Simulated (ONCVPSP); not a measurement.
# Pseudopotential generation for P: ONCV, PBE

Aim: build the potential from the settings below, then test how well it stands in for the atom: other configurations, scattering, ghost states and the plane-wave cutoff that it needs.

Method: ONCVPSP 4.0.1.1 (patched build), PBE, scalar-relativistic.

## Step 1: The atom and the settings

Typed settings, in words:

| Quantity | Value |
| --- | --- |
| element | phosphorus (P, Z = 15) |
| type | optimised norm-conserving Vanderbilt (ONCV) |
| frozen core | [He] |
| valence charge | 13 |
| reference configuration | 2s2 2p6 3s2 3p3 |
| partial waves | 2s+3s: rc 0.85 bohr, ncon 5, nbas 8, qcut 10.9 1/bohr, 2 projectors; 2p+3p: rc 0.70 bohr, ncon 4, nbas 7, qcut 19.6 1/bohr, 2 projectors; d scattering state at 0.28 Ha: rc 0.70 bohr, ncon 3, nbas 8, qcut 14.4 1/bohr, 2 projectors, debl 1.8 Ha |
| local potential | polynomial inside 0.60 bohr (lpopt 5, dvloc0 1 Ha) |
| core correction | Teter function, fcfact 1.75, rcfact 1.65 |

The outer shells as boxes (Hund's rule for the drawing; the calculation is spin-unpolarised):

```
[He] core
2s [↑↓]
2p [↑↓][↑↓][↑↓]
3s [↑↓]
3p [↑ ][↑ ][↑ ]
```

## Step 2: The generation run

P.dat

```
# ATOM AND REFERENCE CONFIGURATION
# atsym  z   nc   nv     iexc    psfile
  P 15.00    1    4        4      upf
#
#   n    l    f
    1    0    2.00
    2    0    2.00
    2    1    6.00
    3    0    2.00
    3    1    3.00
#
# PSEUDOPOTENTIAL AND OPTIMIZATION
# lmax
    2
#
#   l,   rc,      ep,       ncon, nbas, qcut
    0    0.85    0.00    5    8   10.90
    1    0.70    0.00    4    7   19.60
    2    0.70    0.28    3    8   14.40
#
# LOCAL POTENTIAL
# lloc, lpopt,  rc(5),   dvloc0
    4    5    0.60    1.00
#
# VANDERBILT-KLEINMAN-BYLANDER PROJECTORs
# l, nproj, debl
    0    2    2.60
    1    2    2.60
    2    2    1.80
#
# MODEL CORE CHARGE
# icmod, fcfact, rcfact
    3    1.75    1.65
#
# LOG DERIVATIVE ANALYSIS
# epsh1, epsh2, depsh
   -8.00    5.00    0.04
#
# OUTPUT GRID
# rlmax, drl
    6.00    0.01
#
# TEST CONFIGURATIONS
# ncnf
    4
# nvcnf
#   n    l    f
    4
    2    0    2.00
    2    1    6.00
    3    0    2.00
    3    1    2.00
#
    4
    2    0    2.00
    2    1    6.00
    3    0    2.00
    3    1    1.00
#
    4
    2    0    2.00
    2    1    6.00
    3    0    2.00
    3    1    0.00
#
    4
    2    0    2.00
    2    1    5.00
    3    0    2.00
    3    1    3.00
#
```

Launch:

```bash
$ oncvpsp.x < P.dat > P.out
```

The output, P.out (without the consistency checks and plot data):

```text
ONCVPSP  (Optimized Norm-Conservinng Vanderbilt PSeudopotential)
scalar-relativistic version 4.0.1.1, modified

#   n    l    f        energy (Ha)
    1    0    2.00    -7.6591891E+01
    2    0    2.00    -6.3940627E+00
    2    1    6.00    -4.5750485E+00
    3    0    2.00    -5.1336413E-01
    3    1    3.00    -2.0237180E-01

Reference configufation results
  iterations    26
  all-electron total energy (Ha)   -3.41902143D+02

Begin loop to  construct optimized pseudo wave functions
and semi-local pseudopoentials for all angular momenta

Calculating optimized projector #   1

 for l=   0

    Fraction of norm inside rc  0.919265
    Optimizing pswf for qcut=  10.88 a_B^-1,  ecut=  59.23 Ha
    Residual kinetic energy error=  6.73D-04 Ha

    Energy error per electron        Cutoff
         Ha          eV             Ha
         0.01000     0.27211       26.77
         0.00100     0.02721       51.29
         0.00010     0.00272      197.75
         0.00001     0.00027      238.95

Calculating optimized projector #   2

 for l=   0

    Fraction of norm inside rc  0.046450
    Optimizing pswf for qcut=  10.88 a_B^-1,  ecut=  59.23 Ha
    Residual kinetic energy error=  2.84D-04 Ha

    Energy error per electron        Cutoff
         Ha          eV             Ha
         0.01000     0.27211       21.44
         0.00100     0.02721       31.25
         0.00010     0.00272       77.53
         0.00001     0.00027      239.47

Calculating optimized projector #   1

 for l=   1

    Fraction of norm inside rc  0.830540
    Optimizing pswf for qcut=  19.59 a_B^-1,  ecut= 191.89 Ha
    Residual kinetic energy error=  1.13D-05 Ha

    Energy error per electron        Cutoff
         Ha          eV             Ha
         0.01000     0.27211      129.75
         0.00100     0.02721      154.83
         0.00010     0.00272      174.12
         0.00001     0.00027      196.76

Calculating optimized projector #   2

 for l=   1

    Fraction of norm inside rc  0.026532
    Optimizing pswf for qcut=  19.59 a_B^-1,  ecut= 191.89 Ha
    Residual kinetic energy error=  3.45D-06 Ha

    Energy error per electron        Cutoff
         Ha          eV             Ha
         0.01000     0.27211       98.41
         0.00100     0.02721      132.61
         0.00010     0.00272      160.29
         0.00001     0.00027      181.78

   Wellstate for l =  2  n =  3
     eigenvalue =   0.2800
     asymptotic potential =   0.7800
     half-point radius =  4.9011

   Wellstate for l =  2  n =  4
     eigenvalue =   2.0800
     asymptotic potential =   2.5800
     half-point radius =  2.7353

Calculating optimized projector #   1

 for l=   2

    Fraction of norm inside rc  0.006710
    Optimizing pswf for qcut=  14.39 a_B^-1,  ecut= 103.60 Ha
    Residual kinetic energy error=  2.65D-06 Ha

    Energy error per electron        Cutoff
         Ha          eV             Ha
         0.01000     0.27211       18.31
         0.00100     0.02721       43.03
         0.00010     0.00272       71.17
         0.00001     0.00027       92.17

Calculating optimized projector #   2

 for l=   2

    Fraction of norm inside rc  0.033018
    Optimizing pswf for qcut=  14.39 a_B^-1,  ecut= 103.60 Ha
    Residual kinetic energy error=  2.06D-05 Ha

    Energy error per electron        Cutoff
         Ha          eV             Ha
         0.01000     0.27211       38.93
         0.00100     0.02721       67.26
         0.00010     0.00272       90.58
         0.00001     0.00027      111.13

Construct Vanderbilt / Kleinmman-Bylander projectors

B matrix Hermiticity error, ll=   0
   1   2    7.9905E-04

  Orthonormal projector coefficients  1.4499E+01  2.9023E+00

B matrix Hermiticity error, ll=   1
   1   2    4.6574E-04

  Orthonormal projector coefficients -2.2520E+01 -5.7908E+00

B matrix Hermiticity error, ll=   2
   1   2    1.1745E-05

  Orthonormal projector coefficients -1.3580E+01 -2.4314E+00

Model core correction analysis
  based on d2Exc/dn_idn_j

d2excae - all-electron derivatives

   -9.146058D-02   -8.205153D-02   -5.425251D-03   -2.809983D-03
   -8.205301D-02   -8.999544D-02   -5.666356D-03   -3.845513D-03
   -5.424995D-03   -5.666224D-03   -3.600912D-02   -2.855045D-02
   -2.810026D-03   -3.845631D-03   -2.855124D-02   -2.687748D-02

d2excps - pseudofunction derivatives with no core correction

   -9.123760D-02   -8.694907D-02   -5.720315D-03   -3.314870D-03
   -8.695070D-02   -9.208071D-02   -5.946322D-03   -3.936764D-03
   -5.719940D-03   -5.946207D-03   -3.604825D-02   -2.858280D-02
   -3.315011D-03   -3.936937D-03   -2.858358D-02   -2.688199D-02

rms 2nd derivative error    1.824014E-03

rmatch, rhocmatch    0.1689  180.1212

Teter function model core charge with specified parameters

d2excps - pseudofunction derivatives with core correction

   -8.437787D-02   -8.489827D-02   -5.037767D-03   -3.170740D-03
   -8.489778D-02   -9.066470D-02   -5.733879D-03   -3.828615D-03
   -5.037409D-03   -5.733780D-03   -3.598097D-02   -2.856859D-02
   -3.170755D-03   -3.828802D-03   -2.856937D-02   -2.687461D-02

rms 2nd derivative error    2.052150E-03

Pseudoatom total energy -124.924329

Diagnostic tests using Vanderbilt-Kleinman-Bylander pseudopotentials
  1 or more projectors used as specified by nproj input data

   l    rcore       rmatch      e in        delta e   norm test  slope test

   0   0.8543819   0.8803228  -6.3940627   0.0000177   1.0002117   1.0002071
   0   0.8543819   0.8803228  -0.5133641   0.0000264   1.0000913   1.0000724

   1   0.7013239   0.7226177  -4.5750485  -0.0000882   1.0002128   1.0002650
   1   0.7013239   0.7226177  -0.2023718   0.0000261   1.0001553   1.0001676

   2   0.7013239   0.7226177   0.2800000  -0.0002162   1.0001882   1.0001882
   2   0.7013239   0.7226177   2.0800000  -0.0001530   1.0002288   1.0002288

 Testing for bound ghosts
   n   l    E NL Schr. Eq   E Basis Diag.   E Cutoff

   1   0       -6.394045       -6.394017    360.83
   2   0       -0.513338       -0.157653    360.83

   2   1       -4.575137       -4.573744    452.54
   3   1       -0.202346        0.906902    452.54

 Testing for highly-localized positive-energy ghosts
       l    <radius>/rc     E Basis Diag.   E Cutoff

Test configuration 0

   n   l     f        eae           eps        diff
   1   0  2.0000  -76.59189075
   2   0  2.0000   -6.39406272   -6.39404498    1.77D-05
   2   1  6.0000   -4.57504848   -4.57513670   -8.82D-05
   3   0  2.0000   -0.51336413   -0.51333777    2.64D-05
   3   1  3.0000   -0.20237180   -0.20234571    2.61D-05

    Total energies and differences
      AE_ref= -3.41902143D+02  AE_tst= -3.41902143D+02  dif=  0.00D+00
      PS_ref= -1.24924329D+02  PS_tst= -1.24924329D+02  dif= -5.68D-14
      PSP excitation error=  5.68D-14

Test configuration 1

   n   l     f        eae           eps        diff
   1   0  2.0000  -76.99054902
   2   0  2.0000   -6.78485345   -6.78484083    1.26D-05
   2   1  6.0000   -4.96658816   -4.96613674    4.51D-04
   3   0  2.0000   -0.85579034   -0.85576062    2.97D-05
   3   1  2.0000   -0.52239719   -0.52233233    6.49D-05

    Total energies and differences
      AE_ref= -3.41902143D+02  AE_tst= -3.41544589D+02  dif=  3.58D-01
      PS_ref= -1.24924329D+02  PS_tst= -1.24566797D+02  dif=  3.58D-01
      PSP excitation error=  2.15D-05

Test configuration 2

   n   l     f        eae           eps        diff
   1   0  2.0000  -77.48150135
   2   0  2.0000   -7.25895834   -7.25906474   -1.06D-04
   2   1  6.0000   -5.44219278   -5.44079407    1.40D-03
   3   0  2.0000   -1.24787342   -1.24783701    3.64D-05
   3   1  1.0000   -0.89209700   -0.89193956    1.57D-04

    Total energies and differences
      AE_ref= -3.41902143D+02  AE_tst= -3.40840950D+02  dif=  1.06D+00
      PS_ref= -1.24924329D+02  PS_tst= -1.23863224D+02  dif=  1.06D+00
      PSP excitation error=  8.84D-05

Test configuration 3

   n   l     f        eae           eps        diff
   1   0  2.0000  -78.05541584
   2   0  2.0000   -7.80532563   -7.80566067   -3.35D-04
   2   1  6.0000   -5.99094681   -5.98810434    2.84D-03
   3   0  2.0000   -1.67625132   -1.67618956    6.18D-05

    Total energies and differences
      AE_ref= -3.41902143D+02  AE_tst= -3.39748055D+02  dif=  2.15D+00
      PS_ref= -1.24924329D+02  PS_tst= -1.22770516D+02  dif=  2.15D+00
      PSP excitation error=  2.75D-04

Test configuration 4

   n   l     f        eae           eps        diff
   1   0  2.0000  -78.19622270
   2   0  2.0000   -7.53150307   -7.54024355   -8.74D-03
   2   1  5.0000   -5.76720399   -5.74824170    1.90D-02
   3   0  2.0000   -0.97245481   -0.97355142   -1.10D-03
   3   1  3.0000   -0.61011712   -0.60922992    8.87D-04

    Total energies and differences
      AE_ref= -3.41902143D+02  AE_tst= -3.36745455D+02  dif=  5.16D+00
      PS_ref= -1.24924329D+02  PS_tst= -1.19775492D+02  dif=  5.15D+00
      PSP excitation error=  7.85D-03
```

Wall time 6.1 s (1 thread of Neoverse-N1, shared host).

All-electron and pseudo partial waves u(r) = r·R(r), from the program's wave files:

| r (bohr) | 2s AE | 2s PS | 2p AE | 2p PS |
| --- | --- | --- | --- | --- |
| 0.042 | -0.6495 | 0.2151 | 0.1403 | 0.0609 |
| 0.085 | -0.5381 | 0.4298 | 0.4215 | 0.2356 |
| 0.128 | -0.1411 | 0.6330 | 0.7136 | 0.4896 |
| 0.170 | 0.2966 | 0.8146 | 0.9576 | 0.7690 |
| 0.212 | 0.6868 | 0.9741 | 1.1441 | 1.0339 |
| 0.255 | 1.0006 | 1.1102 | 1.2745 | 1.2525 |
| 0.298 | 1.2223 | 1.2163 | 1.3502 | 1.3966 |
| 0.340 | 1.3584 | 1.2907 | 1.3803 | 1.4622 |
| 0.382 | 1.4274 | 1.3366 | 1.3756 | 1.4629 |
| 0.425 | 1.4440 | 1.3558 | 1.3439 | 1.4159 |
| 0.467 | 1.4206 | 1.3492 | 1.2941 | 1.3427 |
| 0.510 | 1.3679 | 1.3184 | 1.2299 | 1.2561 |
| 0.552 | 1.2970 | 1.2673 | 1.1589 | 1.1699 |
| 0.595 | 1.2125 | 1.1976 | 1.0815 | 1.0845 |
| 0.638 | 1.1213 | 1.1152 | 1.0024 | 1.0026 |
| 0.680 | 1.0300 | 1.0280 | 0.9255 | 0.9253 |
| 0.722 | 0.9395 | 0.9390 | 0.8504 | 0.8502 |
| 0.765 | 0.8499 | 0.8497 | 0.7766 | 0.7764 |
| 0.807 | 0.7666 | 0.7665 | 0.7081 | 0.7080 |
| 0.850 | 0.6867 | 0.6865 | 0.6422 | 0.6421 |
| 0.892 | 0.6143 | 0.6141 | 0.5821 | 0.5820 |
| 0.935 | 0.5461 | 0.5460 | 0.5252 | 0.5251 |
| 0.977 | 0.4855 | 0.4854 | 0.4739 | 0.4738 |
| 1.020 | 0.4292 | 0.4291 | 0.4257 | 0.4257 |
| 1.062 | 0.3797 | 0.3796 | 0.3829 | 0.3828 |
| 1.105 | 0.3343 | 0.3342 | 0.3430 | 0.3429 |

Densities times 4π (e/bohr³); a dash where the program caps the true core:

| r (bohr) | pseudo valence | true core | model core |
| --- | --- | --- | --- |
| 0.042 | 70.58 | – | 293.2 |
| 0.128 | 144.1 | 592.1 | 159.5 |
| 0.212 | 192.9 | 53.22 | 44.9 |
| 0.298 | 171.1 | 4.744 | 4.78 |
| 0.382 | 115.7 | 0.4604 | 0.07069 |
| 0.467 | 67.61 | 0.04509 | 0.006505 |
| 0.552 | 37.82 | 0.004503 | 4.511e-05 |
| 0.638 | 20.95 | 0.0004418 | 0.000199 |
| 0.722 | 11.82 | 4.667e-05 | 1.577e-05 |
| 0.807 | 6.798 | 4.878e-06 | 6.492e-06 |
| 0.892 | 4.161 | 5.4e-07 | 0 |
| 0.977 | 2.804 | 7.918e-08 | 0 |
| 1.062 | 2.109 | 0 | 0 |

## Step 3: Transferability, from the output's test configurations

Energies count from the reference configuration 2s2 2p6 3s2 3p3; the error is all-electron less pseudo.

| valence configuration | charge | ΔE all-electron (eV) | error AE − PS (meV) |
| --- | --- | --- | --- |
| 2s2 2p6 3s2 3p2 | +1 | 9.730 | +0.6 |
| 2s2 2p6 3s2 3p1 | +2 | 28.877 | +2.4 |
| 2s2 2p6 3s2 3p0 | +3 | 58.616 | +7.5 |
| 2s2 2p5 3s2 3p3 | +1 | 140.321 | +214 |

## Step 4: Scattering by logarithmic derivatives

Taken from the files of the generation run. The phase is arctan(r·R′/R) of the radial function R, unwrapped, with energies in Ha. A pole is an energy at which the radial function vanishes at the test radius. The pseudo phase is shifted by a multiple of π to meet the all-electron one at the reference energy. Levels narrower than the energy grid can be missing from the poles. The last column is the largest difference on the grid between −0.5 and +0.5 Ha.

| channel | radius (bohr) | reference (Ha) | poles AE | poles PS | window around the reference with phases within 0.05 rad (Ha) | largest difference near zero (rad) |
| --- | --- | --- | --- | --- | --- | --- |
| s | 0.86 | -0.51 | -4.85 | -4.85 | the whole range | 0.000 |
| p | 0.71 | -0.20 | -1.67 | -1.67 | the whole range | 0.000 |
| d | 0.71 | 0.28 | none | none | the whole range | 0.000 |

Phases (rad) along the scan:

| E (Ha) | d AE | d PS | p AE | p PS |
| --- | --- | --- | --- | --- |
| -7.96 | 1.112 | 1.112 | 0.238 | 0.238 |
| -7.24 | 1.089 | 1.089 | -0.100 | -0.100 |
| -6.52 | 1.063 | 1.063 | -0.478 | -0.478 |
| -5.80 | 1.033 | 1.033 | -0.809 | -0.809 |
| -5.08 | 0.999 | 0.999 | -1.055 | -1.055 |
| -4.36 | 0.959 | 0.959 | -1.228 | -1.228 |
| -3.64 | 0.912 | 0.912 | -1.354 | -1.354 |
| -2.92 | 0.857 | 0.857 | -1.449 | -1.449 |
| -2.20 | 0.791 | 0.791 | -1.524 | -1.524 |
| -1.48 | 0.712 | 0.712 | -1.586 | -1.586 |
| -0.76 | 0.616 | 0.616 | -1.641 | -1.641 |
| -0.04 | 0.498 | 0.498 | -1.691 | -1.691 |
| 0.68 | 0.356 | 0.356 | -1.738 | -1.738 |
| 1.40 | 0.189 | 0.189 | -1.785 | -1.785 |
| 2.12 | 0.000 | 0.000 | -1.834 | -1.834 |
| 2.84 | -0.201 | -0.201 | -1.885 | -1.885 |
| 3.56 | -0.398 | -0.398 | -1.942 | -1.942 |
| 4.28 | -0.579 | -0.579 | -2.007 | -2.007 |
| 5.00 | -0.735 | -0.735 | -2.084 | -2.084 |

## Step 5: Plane-wave cutoff and ghosts

From the same output: the cutoffs (Ha) at which the residual kinetic energy of the hardest occupied pseudo-wave falls to 1 and 0.1 mHa per electron are 155 Ha and 198 Ha.

The program's own ghost test: no bound ghost flagged; no localised positive-energy state flagged.

Cutoff (Ha) at which the first wave of each channel reaches a given error (Ha per electron):

| error | s | p | d |
| --- | --- | --- | --- |
| 1.0e-02 | 26.8 | 129.7 | 18.3 |
| 3.2e-03 | 30.9 | 143.5 | 29.4 |
| 1.0e-03 | 51.3 | 154.8 | 43.0 |
| 3.2e-04 | 112.8 | 165.7 | 57.6 |
| 1.0e-04 | 197.8 | 174.1 | 71.2 |
| 3.2e-05 | 222.5 | 182.7 | 82.7 |
| 1.0e-05 | 238.9 | 196.8 | 92.2 |

## Step 6: Summary of results

| quantity | value |
| --- | --- |
| cutoffs for 1 and 0.1 mHa per electron, occupied waves | 155 Ha and 198 Ha |
| bound ghosts | none found |
| GHOST(+) flags | none at low energy |
| largest test error (AE − PS) | +214 meV, for 2s2 2p5 3s2 3p3 |
| largest phase difference near zero energy, channels read | 0.000 rad |
| rms error of d²Exc/dn², without and with the model core | 1.82 and 2.05 mHa |

By total energies transferability is fair for so large an energy: the largest error is 214 meV on 140.3 eV, for 2s2 2p5 3s2 3p3. That test lies far up in energy; among those under 40 eV, nearer to bonding, the largest error is 2.4 meV. The potential is very hard: the looser tolerance needs 155 Ha. At the looser tolerance the 2p wave is the slowest; 3p needs 133 Ha. It is free of bound ghosts as far as tested. Near zero energy the phases of the channels with partial waves agree within 0.001 rad. All of this concerns the isolated atom, not yet a solid.
